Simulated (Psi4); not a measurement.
**HF/6-31+G(d,p) (spherical functions, sweep point 5) run of BCl2F (SMILES FB(Cl)Cl)**

What is the energy change on altering one bond length of BCl2F at HF/6-31+G** (spherical functions, sweep point 5)? The job is set up through a Python script.

The results are computed with Psi4 1.11.

## 1. The structure to begin with

BCl2F has 4 atoms, charge 0, and is taken as a singlet. As SMILES, `FB(Cl)Cl`. The shape is that of a GFN2-xTB optimisation.

Bond lengths: B1–Cl2 1.712 Å, B1–Cl3 1.712 Å, B1–F4 1.323 Å. Angles: Cl2–B1–Cl3 123.6°, Cl2–B1–F4 118.2°, Cl3–B1–F4 118.2°.

## 2. The energy at HF/6-31+G(d,p) (spherical functions, sweep point 5)

bcl2f.py

```python
import psi4

psi4.set_memory('1600 MB')
psi4.set_num_threads(1)
psi4.core.set_output_file('output.dat', False)

geom = psi4.geometry("""
0 1
B     -0.07158283    -0.11944959    -0.00090707
Cl     3.15880950    -0.27710944     0.02598373
Cl    -1.72764431     2.65909032    -0.03210645
F     -1.35958236    -2.26253129     0.00702978
units bohr
symmetry c1
""")

psi4.set_options(dict(basis='6-31+G**', reference='rhf', puream=True, scf_type='pk'))

energy_value = psi4.energy('hf')
print(f'hf energy: {energy_value:.10f} Eh')
```

Started as:

```sh
$ python bcl2f.py
```

output.dat:

```text
=> Loading Basis Set <=

    Name: 6-31+G**
    Role: ORBITAL
    Keyword: BASIS

         ---------------------------------------------------------
                                   SCF
                              RHF Reference
                        1 Threads,   1525 MiB Core
         ---------------------------------------------------------

  ==> Geometry <==

    Molecular point group: c1
    Full point group: C1

    Geometry (in Bohr), charge = 0, multiplicity = 1:

       Center              X                  Y                   Z               Mass
    ------------   -----------------  -----------------  -----------------  -----------------
         B           -0.305993121972    -0.509618566649    -0.000001214431    11.009305360000
         CL           2.924399208028    -0.667278416649     0.026889585569    34.968852682000
         CL          -1.962054601972     2.268921343351    -0.031200594431    34.968852682000
         F           -1.593992651972    -2.652700266649     0.007935635569    18.998403162730

  Running in c1 symmetry.

  Rotational constants: A =      0.24383  B =      0.10593  C =      0.07385 [cm^-1]
  Rotational constants: A =   7309.72727  B =   3175.79489  C =   2213.92847 [MHz]
  Nuclear repulsion =  183.247378516844009

  Charge       = 0
  Multiplicity = 1
  Electrons    = 48
  Nalpha       = 24
  Nbeta        = 24

  ==> Algorithm <==

  SCF Algorithm Type is PK.
  DIIS enabled.
  MOM disabled.
  Fractional occupation disabled.
  Guess Type is SAD.
  Energy threshold   = 1.00e-06
  Density threshold  = 1.00e-06
  Integral threshold = 1.00e-12

  ==> Primary Basis <==

  Basis Set: 6-31+G**
    Blend: 6-31+G**
    Number of shells: 36
    Number of basis functions: 80
    Number of Cartesian functions: 84
    Spherical Harmonics?: true
    Max angular momentum: 2

  ==> Integral Setup <==

  Using in-core PK algorithm.
   Calculation information:
      Number of atoms:                   4
      Number of AO shells:              36
      Number of primitives:             92
      Number of atomic orbitals:        84
      Number of basis functions:        80

      Integral cutoff                 1.00e-12
      Number of threads:                 1

  Performing in-core PK
  Using 10500840 doubles for integral storage.
  We computed 208334 shell quartets total.
  Whereas there are 222111 unique shell quartets.

  ==> DiskJK: Disk-Based J/K Matrices <==

    J tasked:                  Yes
    K tasked:                  Yes
    wK tasked:                  No
    Memory [MiB]:             1144
    Schwarz Cutoff:          1E-12

  Minimum eigenvalue in the overlap matrix is 2.5623108828E-03.
  Reciprocal condition number of the overlap matrix is 3.8716664442E-04.
    Using symmetric orthogonalization.

  ==> Pre-Iterations <==

  SCF Guess: Superposition of Atomic Densities via on-the-fly atomic UHF (no occupation information).

   -------------------------
    Irrep   Nso     Nmo
   -------------------------
     A         80      80
   -------------------------
    Total      80      80
   -------------------------

  ==> Iterations <==

                        Total Energy        Delta E     RMS |[F,P]|

   @RHF iter SAD: -1042.80776089158780   -1.04281e+03   0.00000e+00
   @RHF iter   1: -1043.18633915940336   -3.78578e-01   4.11686e-03 ADIIS/DIIS
   @RHF iter   2: -1043.21859210153161   -3.22529e-02   2.50976e-03 ADIIS/DIIS
   @RHF iter   3: -1043.23186816079487   -1.32761e-02   3.07134e-04 ADIIS/DIIS
   @RHF iter   4: -1043.23250277642342   -6.34616e-04   9.86803e-05 DIIS
   @RHF iter   5: -1043.23258140604412   -7.86296e-05   2.69347e-05 DIIS
   @RHF iter   6: -1043.23258706439105   -5.65835e-06   7.66657e-06 DIIS
   @RHF iter   7: -1043.23258749212800   -4.27737e-07   1.54431e-06 DIIS
   @RHF iter   8: -1043.23258751565481   -2.35268e-08   4.01562e-07 DIIS
  Energy and wave function converged.

  ==> Post-Iterations <==

    Orbital Energies [Eh]
    ---------------------

    Doubly Occupied:

       1A   -104.848192     2A   -104.848154     3A    -26.345749
       4A    -10.589123     5A    -10.589080     6A     -8.057494
       7A     -8.057453     8A     -8.055017     9A     -8.054976
      10A     -8.054571    11A     -8.054531    12A     -7.778874
      13A     -1.656991    14A     -1.173053    15A     -1.133756
      16A     -0.815658    17A     -0.734805    18A     -0.715512
      19A     -0.672188    20A     -0.573753    21A     -0.531977
      22A     -0.517445    23A     -0.490199    24A     -0.476730

    Virtual:

      25A      0.047411    26A      0.072296    27A      0.073846
      28A      0.081835    29A      0.114537    30A      0.135606
      31A      0.137362    32A      0.155708    33A      0.164914
      34A      0.178960    35A      0.189615    36A      0.212103
      37A      0.246858    38A      0.254460    39A      0.344616
      40A      0.364440    41A      0.369656    42A      0.387596
      43A      0.401411    44A      0.464892    45A      0.683452
      46A      0.689967    47A      0.702324    48A      0.797373
      49A      0.803389    50A      0.808553    51A      0.822765
      52A      0.828650    53A      0.888369    54A      0.905753
      55A      0.931534    56A      0.956780    57A      0.969451
      58A      1.096121    59A      1.112843    60A      1.115105
      61A      1.157389    62A      1.169226    63A      1.210887
      64A      1.297791    65A      1.451538    66A      1.479081
      67A      1.555812    68A      1.684527    69A      1.802820
      70A      1.852211    71A      1.907269    72A      1.941398
      73A      2.018999    74A      2.132704    75A      2.163629
      76A      2.253733    77A      2.389410    78A      2.596040
      79A      2.768037    80A      3.548832

    Final Occupation by Irrep:
              A
    DOCC [    24 ]
    NA   [    24 ]
    NB   [    24 ]

  @RHF Final Energy: -1043.23258751565481

   => Energetics <=

    Nuclear Repulsion Energy =            183.2473785168440088
    One-Electron Energy =               -1807.3093161850101751
    Two-Electron Energy =                 580.8293501525113243
    Total Energy =                      -1043.2325875156548136

Computation Completed

Properties will be evaluated at   0.000000,   0.000000,   0.000000 [a0]

Properties computed using the SCF density matrix

 Multipole Moments:

 ------------------------------------------------------------------------------------
     Multipole            Electronic (a.u.)      Nuclear  (a.u.)        Total (a.u.)
 ------------------------------------------------------------------------------------

 L = 1.  Multiply by 2.5417464519 to convert [e a0] to [Debye]
 Dipole X            :         -0.3945180            0.4839588            0.0894409
 Dipole Y            :         -0.6577604            0.8055345            0.1477741
 Dipole Z            :          0.0003514           -0.0018725           -0.0015211
 Magnitude           :                                                    0.1727402

 ------------------------------------------------------------------------------------

	total time  =          2 seconds =       0.03 minutes
```

Standard output:

```text
hf energy: -1043.2325875157 Eh
```

Run time: 2.6 s. Hardware: 1 thread of Intel Xeon Platinum 8488C (Sapphire Rapids), shared host; peak memory 0.26 GiB.

## 3. The distorted shape

bcl2f.py

```python
import psi4

psi4.set_memory('1600 MB')
psi4.set_num_threads(1)
psi4.core.set_output_file('output.dat', False)

molecule = psi4.geometry("""
0 1
B      0.25960491    -0.67511600     0.00533281
Cl     3.48999723    -0.83277585     0.03222361
Cl    -1.72764431     2.65909032    -0.03210645
F     -1.02839463    -2.81819770     0.01326966
units au
symmetry c1
""")

options = {'reference': 'rhf', 'puream': True, 'scf_type': 'pk'}
psi4.set_options(options)

e = psi4.energy("scf/6-31+G**")
print(f'scf/6-31+G** energy: {e:.10f} Eh')
```

Started as:

```sh
$ python bcl2f.py
```

output.dat:

```text
=> Loading Basis Set <=

    Name: 6-31+G**
    Role: ORBITAL
    Keyword: BASIS

         ---------------------------------------------------------
                                   SCF
                              RHF Reference
                        1 Threads,   1525 MiB Core
         ---------------------------------------------------------

  ==> Geometry <==

    Molecular point group: c1
    Full point group: C1

    Geometry (in Bohr), charge = 0, multiplicity = 1:

       Center              X                  Y                   Z               Mass
    ------------   -----------------  -----------------  -----------------  -----------------
         B           -0.190117311573    -0.704034859263     0.002181991741    11.009305360000
         CL           3.040275008427    -0.861694709263     0.029072791741    34.968852682000
         CL          -2.177366531573     2.630171460737    -0.035257268259    34.968852682000
         F           -1.478116851573    -2.847116559263     0.010118841741    18.998403162730

  Running in c1 symmetry.

  Rotational constants: A =      0.22942  B =      0.08650  C =      0.06282 [cm^-1]
  Rotational constants: A =   6877.84850  B =   2593.29677  C =   1883.22562 [MHz]
  Nuclear repulsion =  170.913004375378364

  Charge       = 0
  Multiplicity = 1
  Electrons    = 48
  Nalpha       = 24
  Nbeta        = 24

  ==> Algorithm <==

  SCF Algorithm Type is PK.
  DIIS enabled.
  MOM disabled.
  Fractional occupation disabled.
  Guess Type is SAD.
  Energy threshold   = 1.00e-06
  Density threshold  = 1.00e-06
  Integral threshold = 1.00e-12

  ==> Primary Basis <==

  Basis Set: 6-31+G**
    Blend: 6-31+G**
    Number of shells: 36
    Number of basis functions: 80
    Number of Cartesian functions: 84
    Spherical Harmonics?: true
    Max angular momentum: 2

  ==> Integral Setup <==

  Using in-core PK algorithm.
   Calculation information:
      Number of atoms:                   4
      Number of AO shells:              36
      Number of primitives:             92
      Number of atomic orbitals:        84
      Number of basis functions:        80

      Integral cutoff                 1.00e-12
      Number of threads:                 1

  Performing in-core PK
  Using 10500840 doubles for integral storage.
  We computed 204886 shell quartets total.
  Whereas there are 222111 unique shell quartets.

  ==> DiskJK: Disk-Based J/K Matrices <==

    J tasked:                  Yes
    K tasked:                  Yes
    wK tasked:                  No
    Memory [MiB]:             1144
    Schwarz Cutoff:          1E-12

  Minimum eigenvalue in the overlap matrix is 2.7230947829E-03.
  Reciprocal condition number of the overlap matrix is 4.2965024056E-04.
    Using symmetric orthogonalization.

  ==> Pre-Iterations <==

  SCF Guess: Superposition of Atomic Densities via on-the-fly atomic UHF (no occupation information).

   -------------------------
    Irrep   Nso     Nmo
   -------------------------
     A         80      80
   -------------------------
    Total      80      80
   -------------------------

  ==> Iterations <==

                        Total Energy        Delta E     RMS |[F,P]|

   @RHF iter SAD: -1042.47763619535112   -1.04248e+03   0.00000e+00
   @RHF iter   1: -1043.14117275588410   -6.63537e-01   4.47382e-03 ADIIS/DIIS
   @RHF iter   2: -1043.18370812281319   -4.25354e-02   2.79586e-03 ADIIS/DIIS
   @RHF iter   3: -1043.20251539472770   -1.88073e-02   3.21644e-04 ADIIS/DIIS
   @RHF iter   4: -1043.20323720143006   -7.21807e-04   1.18979e-04 ADIIS/DIIS
   @RHF iter   5: -1043.20335078168455   -1.13580e-04   3.59879e-05 DIIS
   @RHF iter   6: -1043.20336283570873   -1.20540e-05   8.62235e-06 DIIS
   @RHF iter   7: -1043.20336363541946   -7.99711e-07   2.32884e-06 DIIS
   @RHF iter   8: -1043.20336369450524   -5.90858e-08   6.74861e-07 DIIS
  Energy and wave function converged.

  ==> Post-Iterations <==

    Orbital Energies [Eh]
    ---------------------

    Doubly Occupied:

       1A   -104.872126     2A   -104.834523     3A    -26.373114
       4A    -10.612068     5A    -10.569266     6A     -8.080451
       7A     -8.077894     8A     -8.077421     9A     -8.037484
      10A     -8.035088    11A     -8.034877    12A     -7.824607
      13A     -1.679556    14A     -1.174584    15A     -1.083445
      16A     -0.836645    17A     -0.750430    18A     -0.734901
      19A     -0.664633    20A     -0.547712    21A     -0.532423
      22A     -0.506213    23A     -0.471275    24A     -0.466803

    Virtual:

      25A      0.042978    26A      0.064445    27A      0.072894
      28A      0.079494    29A      0.101995    30A      0.118739
      31A      0.133508    32A      0.156653    33A      0.162544
      34A      0.172033    35A      0.174843    36A      0.189123
      37A      0.216767    38A      0.245160    39A      0.320130
      40A      0.326626    41A      0.363014    42A      0.374764
      43A      0.391835    44A      0.465429    45A      0.651007
      46A      0.675956    47A      0.760202    48A      0.793670
      49A      0.796131    50A      0.808392    51A      0.816466
      52A      0.828036    53A      0.872316    54A      0.909202
      55A      0.942667    56A      0.974509    57A      0.974586
      58A      1.087196    59A      1.094756    60A      1.129689
      61A      1.144405    62A      1.162594    63A      1.169513
      64A      1.265474    65A      1.374919    66A      1.404905
      67A      1.464769    68A      1.614178    69A      1.783376
      70A      1.799741    71A      1.833874    72A      1.881718
      73A      1.959748    74A      2.107530    75A      2.131937
      76A      2.202974    77A      2.323453    78A      2.573980
      79A      2.681018    80A      3.522570

    Final Occupation by Irrep:
              A
    DOCC [    24 ]
    NA   [    24 ]
    NB   [    24 ]

  @RHF Final Energy: -1043.20336369450524

   => Energetics <=

    Nuclear Repulsion Energy =            170.9130043753783639
    One-Electron Energy =               -1782.4774123834067723
    Two-Electron Energy =                 568.3610443135230526
    Total Energy =                      -1043.2033636945052422

Computation Completed

Properties will be evaluated at   0.000000,   0.000000,   0.000000 [a0]

Properties computed using the SCF density matrix

 Multipole Moments:

 ------------------------------------------------------------------------------------
     Multipole            Electronic (a.u.)      Nuclear  (a.u.)        Total (a.u.)
 ------------------------------------------------------------------------------------

 L = 1.  Multiply by 2.5417464519 to convert [e a0] to [Debye]
 Dipole X            :          0.0660421            0.4158059            0.4818480
 Dipole Y            :         -1.2962037            0.9198814           -0.3763222
 Dipole Z            :          0.0082370           -0.0031566            0.0050804
 Magnitude           :                                                    0.6114096

 ------------------------------------------------------------------------------------

	total time  =          2 seconds =       0.03 minutes
```

The script printed:

```text
scf/6-31+G** energy: -1043.2033636945 Eh
```

Wall time 2.9 s (1 thread of Intel Xeon Platinum 8488C (Sapphire Rapids), shared host); peak memory 0.26 GiB.

## 4. Outcome

Level: HF/6-31+G** (spherical functions, sweep point 5).

```
                                                          quantity           value
                                         first shape: total energy  -1043.23259 Eh
                                        first shape: dipole moment          0.44 D
                                          first shape: HOMO energy       -12.97 eV
                                          first shape: LUMO energy         1.29 eV
                                        first shape: HOMO–LUMO gap        14.26 eV
                                     distorted shape: total energy  -1043.20336 Eh
                                    distorted shape: dipole moment          1.55 D
                                      distorted shape: HOMO energy       -12.70 eV
                                      distorted shape: LUMO energy         1.17 eV
                                    distorted shape: HOMO–LUMO gap        13.87 eV
energy change with the B1–Cl3 bond stretched from 1.712 to 2.054 Å        0.795 eV
```

What this shows: With the B1–Cl3 bond stretched from 1.712 to 2.054 Å the energy rises by 0.80 eV (18.3 kcal/mol). The first shape isn't relaxed at this level, so the change isn't measured from a minimum.
